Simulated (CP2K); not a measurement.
# PBE/DZVP-MOLOPT-SR-GTH (core potential) run of C2H7NSi (SMILES C=N[SiH2]C)

Aim: the vertical ionisation energy of C2H7NSi at PBE/DZVP-MOLOPT-SR-GTH (core potential), from 2 runs. 

The calculation is run with CP2K 2026.2.

1 further run of the same task is left out (set aside as unsound or not needed).

## 1. Starting point

C2H7NSi has 11 atoms, charge 0, and is taken as a singlet. As SMILES, `C=N[SiH2]C`. The shape is that of a PBE0-D4/def2-TZVP optimisation. This is one conformer, not always the lowest.

Bond lengths: C1–N2 1.257 Å, N2–Si3 1.747 Å, Si3–C4 1.862 Å, C1–H5 1.097 Å, C1–H6 1.103 Å, Si3–H7 1.497 Å, Si3–H8 1.486 Å, C4–H9 1.092 Å, C4–H10 1.093 Å, C4–H11 1.092 Å. Some angles: C1–N2–Si3 124.0°, N2–Si3–C4 108.8°, N2–C1–H5 120.4°, N2–C1–H6 124.2°, N2–Si3–H7 110.9°, N2–Si3–H8 106.9°, C4–Si3–H7 110.6°, C4–Si3–H8 110.8°, Si3–C4–H9 110.4°, Si3–C4–H10 110.6°.

## 2. The energy at PBE/DZVP-MOLOPT-SR-GTH (core potential)

File molecule.xyz:

```xyz
11

C     -0.763200     2.027200     0.389900
N     -0.749500     1.001600    -0.336400
Si    -0.379200    -0.602800     0.247400
C      1.068600    -1.271000    -0.713200
H     -0.997700     3.009000    -0.039500
H     -0.550300     2.023600     1.471900
H     -0.075100    -0.581600     1.713400
H     -1.590400    -1.434700     0.023400
H      0.849500    -1.270200    -1.783000
H      1.292800    -2.296000    -0.407900
H      1.959900    -0.662200    -0.545500
```

File calc.inp:

```
&GLOBAL
   PROJECT_NAME calc
   RUN_TYPE ENERGY
   PRINT_LEVEL MEDIUM
&END

&FORCE_EVAL
   METHOD Quickstep
   &DFT
      BASIS_SET_FILE_NAME BASIS_MOLOPT
      POTENTIAL_FILE_NAME GTH_POTENTIALS
      CHARGE 0
      MULTIPLICITY 1
      &QS
         METHOD GPW
         EPS_DEFAULT 1.0E-10
      &END
      &MGRID
         CUTOFF 400
         REL_CUTOFF 50
         NGRIDS 4
      &END
      &POISSON
         PERIODIC NONE
         POISSON_SOLVER MULTIPOLE
      &END
      &SCF
         SCF_GUESS ATOMIC
         EPS_SCF 1.0E-06
         MAX_SCF 80
         ADDED_MOS 5
         &DIAGONALIZATION
            ALGORITHM STANDARD
         &END
         &MIXING
            METHOD PULAY_MIXING
            ALPHA 0.2
            NBUFFER 8
         &END
      &END
      &XC
         &XC_FUNCTIONAL PBE
         &END
      &END
      &PRINT
         &MOMENTS
            PERIODIC F
            REFERENCE COM
            MAX_MOMENT 1
         &END
         &MO ON
            ENERGIES T
            OCCUPATION_NUMBERS T
            NDIGITS 6
            &EACH
               QS_SCF 0
            &END
            ADD_LAST NUMERIC
         &END
         &HIRSHFELD OFF
         &END
      &END
   &END
   &SUBSYS
      &CELL
         ABC [angstrom] 10.6 12.3 10.5
         PERIODIC NONE
      &END
      &TOPOLOGY
         COORD_FILE_NAME molecule.xyz
         COORD_FILE_FORMAT XYZ
         &CENTER_COORDINATES
         &END
      &END
      &KIND C
         BASIS_SET DZVP-MOLOPT-SR-GTH-q4
         POTENTIAL GTH-PBE-q4
      &END
      &KIND N
         BASIS_SET DZVP-MOLOPT-SR-GTH-q5
         POTENTIAL GTH-PBE-q5
      &END
      &KIND Si
         BASIS_SET DZVP-MOLOPT-SR-GTH-q4
         POTENTIAL GTH-PBE-q4
      &END
      &KIND H
         BASIS_SET DZVP-MOLOPT-SR-GTH-q1
         POTENTIAL GTH-PBE-q1
      &END
   &END
&END
```

On the command line:

```
$ OMP_NUM_THREADS=1 cp2k.psmp -i calc.inp -o calc.out
```

Output:

```text
CP2K| version string:                                       CP2K version 2026.2
[...]
 GLOBAL| Method name                                                        CP2K
[...]
 GLOBAL| Run type                                                         ENERGY
[...]
 DFT| Spin restricted Kohn-Sham (RKS) calculation                            RKS
 DFT| Multiplicity                                                             1
[...]
 DFT| Charge                                                                   0
[...]
 FUNCTIONAL| PBE:
 QS| Method:                                                                 GPW
[...]
 QS| Density cutoff [a.u.]:                                                200.0
[...]
 QS| Relative density cutoff [a.u.]:                                        25.0
[...]
                             - Atoms:                                         11
[...]
                             - Spherical basis functions:                     87
[...]
 Number of electrons:                                                         24
[...]
     1 NoMix/Diag. 0.20E+00    1.6     1.18828785       -28.2754253988 -2.83E+01
[...]
    17 Pulay/Diag. 0.20E+00    1.7     0.00000088       -29.3806686521 -1.75E-06
  *** SCF run converged in    17 steps ***
[...]
  Overlap energy of the core charge distribution:               0.00000201835847
  Self energy of the core charge distribution:                -71.65194483350258
  Core Hamiltonian energy:                                     21.40375160443260
  Hartree energy:                                              30.58899242835053
  Exchange-correlation energy:                                 -9.72146986978089
  Total energy:                                               -29.38066865214187
[...]
                     Mulliken Population Analysis
 #  Atom  Element  Kind  Atomic population                           Net charge
       1     C        1          3.995474                              0.004526
       2     N        2          5.248117                             -0.248117
       3     Si       3          3.832442                              0.167558
       4     C        1          4.404634                             -0.404634
       5     H        4          0.936532                              0.063468
       6     H        4          0.938273                              0.061727
       7     H        4          0.954867                              0.045133
       8     H        4          0.948041                              0.051959
       9     H        4          0.912023                              0.087977
      10     H        4          0.915834                              0.084166
      11     H        4          0.913764                              0.086236
 # Total charge                             24.000000                 -0.000000
[...]
  Dipole moment [Debye]
    X=  0.7186610E+00 Y=  0.2531502E+00 Z=  0.9057667E+00  Total=      1.1836266
 ENERGY| Total FORCE_EVAL ( QS ) energy [hartree]            -29.380668652141875
[...]
```

It took 34 s on 1 thread of Arm Neoverse V1, shared host; peak memory 1.7 GiB.

## 3. The doublet cation

molecule.xyz is that of step 2.

File molecule.inp:

```
&FORCE_EVAL
   METHOD QS
   &DFT
      BASIS_SET_FILE_NAME BASIS_MOLOPT
      POTENTIAL_FILE_NAME GTH_POTENTIALS
      CHARGE 1
      MULTIPLICITY 2
      LSD T
      &QS
         METHOD GPW
         EPS_DEFAULT 1.0E-10
      &END QS
      # real-space grids
      &MGRID
         CUTOFF 400
         REL_CUTOFF 50
         NGRIDS 4
      &END MGRID
      # no periodic images
      &POISSON
         PERIODIC NONE
         POISSON_SOLVER MULTIPOLE
      &END POISSON
      &SCF
         SCF_GUESS ATOMIC
         EPS_SCF 1.0E-05
         MAX_SCF 40
         &OT ON
            MINIMIZER DIIS
            PRECONDITIONER FULL_ALL
         &END OT
         &OUTER_SCF
            EPS_SCF 1.0E-05
            MAX_SCF 2
         &END OUTER_SCF
      &END SCF
      # functional
      &XC
         &XC_FUNCTIONAL PBE
         &END XC_FUNCTIONAL
      &END XC
      &PRINT
         &MOMENTS
            PERIODIC F
            REFERENCE COM
            MAX_MOMENT 1
         &END MOMENTS
         &MO_CUBES
            NLUMO 2
            NHOMO -1
            WRITE_CUBE F
         &END MO_CUBES
         &HIRSHFELD OFF
         &END HIRSHFELD
      &END PRINT
   &END DFT
   # atoms, cell and kinds
   &SUBSYS
      # vacuum box
      &CELL
         ABC [angstrom] 10.6 12.3 10.5
         PERIODIC NONE
      &END CELL
      &TOPOLOGY
         COORD_FILE_NAME molecule.xyz
         COORD_FILE_FORMAT XYZ
         &CENTER_COORDINATES
         &END CENTER_COORDINATES
      &END TOPOLOGY
      &KIND C
         BASIS_SET DZVP-MOLOPT-SR-GTH-q4
         POTENTIAL GTH-PBE-q4
      &END KIND
      &KIND N
         BASIS_SET DZVP-MOLOPT-SR-GTH-q5
         POTENTIAL GTH-PBE-q5
      &END KIND
      &KIND Si
         BASIS_SET DZVP-MOLOPT-SR-GTH-q4
         POTENTIAL GTH-PBE-q4
      &END KIND
      &KIND H
         BASIS_SET DZVP-MOLOPT-SR-GTH-q1
         POTENTIAL GTH-PBE-q1
      &END KIND
   &END SUBSYS
&END FORCE_EVAL

&GLOBAL
   PROJECT molecule
   RUN_TYPE ENERGY
   PRINT_LEVEL MEDIUM
&END GLOBAL
```

On the command line:

```
$ OMP_NUM_THREADS=1 cp2k.psmp -i molecule.inp -o molecule.out
```

Output:

```text
CP2K| version string:                                       CP2K version 2026.2
[...]
 GLOBAL| Method name                                                        CP2K
[...]
 GLOBAL| Run type                                                         ENERGY
[...]
 DFT| Spin unrestricted (spin-polarized) Kohn-Sham calculation               UKS
 DFT| Multiplicity                                                             2
[...]
 DFT| Charge                                                                   1
[...]
 FUNCTIONAL| PBE:
 QS| Method:                                                                 GPW
[...]
 QS| Density cutoff [a.u.]:                                                200.0
[...]
 QS| Relative density cutoff [a.u.]:                                        25.0
[...]
                             - Atoms:                                         11
[...]
                             - Spherical basis functions:                     87
[...]
 Number of electrons:                                                         12
[...]
     1 OT DIIS     0.15E+00    2.7     0.10525480       -26.4095500760 -2.64E+01
[...]
    31 OT DIIS     0.15E+00    2.9     0.00000903       -29.0492379750 -3.94E-08
  *** SCF run converged in    31 steps ***
[...]
  Overlap energy of the core charge distribution:               0.00000201835847
  Self energy of the core charge distribution:                -71.65194483350258
  Core Hamiltonian energy:                                     21.04232255091120
  Hartree energy:                                              30.94425709704243
  Exchange-correlation energy:                                 -9.38387480779675
  Total energy:                                               -29.04923797498724
[...]
                     Mulliken Population Analysis
 #  Atom  Element  Kind  Atomic population (alpha,beta) Net charge  Spin moment
       1     C        1         1.888760     1.931001     0.180239    -0.042241
       2     N        2         2.813759     2.081759     0.104482     0.732000
       3     Si       3         1.854851     1.815201     0.329948     0.039650
       4     C        1         2.175767     2.168827    -0.344594     0.006940
       5     H        4         0.472346     0.410103     0.117551     0.062243
       6     H        4         0.483940     0.393264     0.122796     0.090676
       7     H        4         0.508079     0.399904     0.092016     0.108175
       8     H        4         0.460641     0.460786     0.078573    -0.000145
       9     H        4         0.447952     0.444989     0.107059     0.002962
      10     H        4         0.445816     0.446060     0.108124    -0.000245
      11     H        4         0.448089     0.448104     0.103807    -0.000016
 # Total charge and spin       12.000000    11.000000     1.000000     1.000000
[...]
  Dipole moment [Debye]
    X= -0.4957299E+00 Y=  0.3396269E+01 Z=  0.1666853E+01  Total=      3.8155984
[...]
 HOMO - LUMO gap [eV] :    0.537863
 ENERGY| Total FORCE_EVAL ( QS ) energy [hartree]            -29.049237974987236
[...]
```

Run time: 94 s. Hardware: 1 thread of Arm Neoverse V1, shared host; peak memory 1.2 GiB.

## 4. Results

Level: PBE/DZVP-MOLOPT-SR-GTH (core potential).

| quantity | value |
| --- | --- |
| singlet C2H7NSi: total energy | -29.38067 Eh |
| singlet C2H7NSi: dipole moment | 1.18 D |
| singlet C2H7NSi: HOMO energy | -5.55 eV |
| singlet C2H7NSi: LUMO energy | -1.78 eV |
| singlet C2H7NSi: HOMO–LUMO gap | 3.77 eV |
| doublet cation: total energy | -29.04924 Eh |
| doublet cation: HOMO energy (highest over α and β) | -12.84 eV |
| doublet cation: LUMO energy (lowest over α and β) | -12.30 eV |
| doublet cation: ⟨S²⟩ | 0.757 |
| vertical ionisation energy (to the doublet cation) | 9.019 eV |

**Reading.** Removing an electron at fixed nuclei costs 9.02 eV (208 kcal/mol). −ε(HOMO) before ionisation, 5.55 eV, is 3.47 eV below this ionisation energy.
